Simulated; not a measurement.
# EuCd2Sb2: the cost of one run

Method: DFT PBE+U (U_eff = 6 eV on Eu 4f), scalar-relativistic, plane waves, PAW.

## Step 1: The structure to begin with

It takes space group P-3m1 (No. 164, trigonal). Conventional cell: a = 4.744 Å, b = 4.744 Å, c = 7.705 Å, α = 90.00°, β = 90.00°, γ = 120.00°. Eu (site symmetry -3m) is surrounded by 6 Sb at 3.33 Å. Cd (site symmetry 3m) has 4 Sb at 2.89 to 3.00 Å as nearest neighbours. Sb (site symmetry 3m) is surrounded by 4 Cd at 2.89 to 3.00 Å.

Structure file:

```
CELL_PARAMETERS angstrom
4.74392 0.00000 0.00000
-2.37196 4.10836 0.00000
0.00000 0.00000 7.70452
ATOMIC_POSITIONS crystal
Eu 0.00000 0.00000 0.00000
Cd 0.66667 0.33333 0.36530
Cd 0.33333 0.66667 0.63470
Sb 0.66667 0.33333 0.75441
Sb 0.33333 0.66667 0.24559
```

Starting moments: Eu 7.00 μB.

## Step 2: First run, at the start cell

File input.yaml:

```yaml
crystal:
  lattice:
    - [4.7439215846, 0.0, 0.0]
    - [-2.3719607923, 4.1083566058, 0.0]
    - [0.0, 0.0, 7.70451817]
  atoms:
    - { symbol: Eu, position: [0.0, 0.0, 0.0], spin: 7.0 }
    - { symbol: Cd, position: [0.66666667, 0.33333333, 0.36530419] }
    - { symbol: Cd, position: [0.33333333, 0.66666667, 0.63469581] }
    - { symbol: Sb, position: [0.66666667, 0.33333333, 0.75441209] }
    - { symbol: Sb, position: [0.33333333, 0.66666667, 0.24558791] }
basis:
  ecutwfc: 420
  ecutrho_ratio: 4
kpoints:
  mp_grid: { grid: [4, 4, 2] }
hamiltonian:
  xc: pbe
  hubbard: { sites: [{ species: Eu, l: f, u_eff: 6.0 }] }
scf:
  occupations: { method: gaussian, width: 0.05 }
output:
  forces: true
  stress: true
  eigenvalues: true
  populations: true
  hubbard: { sites: [{ species: Eu, l: f }] }
magnetization:
  spin_polarized: true
```

On the command line:

```bash
$ dft run input.yaml --threads 8 --pin off --max-ram 22528MiB --backend cpu --events-out ev --progress --plain --runs-dir out
```

What time and memory should one allow on 8 threads of AMD EPYC 9B14 (Zen 4), shared host?

About 3.1 s, with a peak of 0.81 GiB.
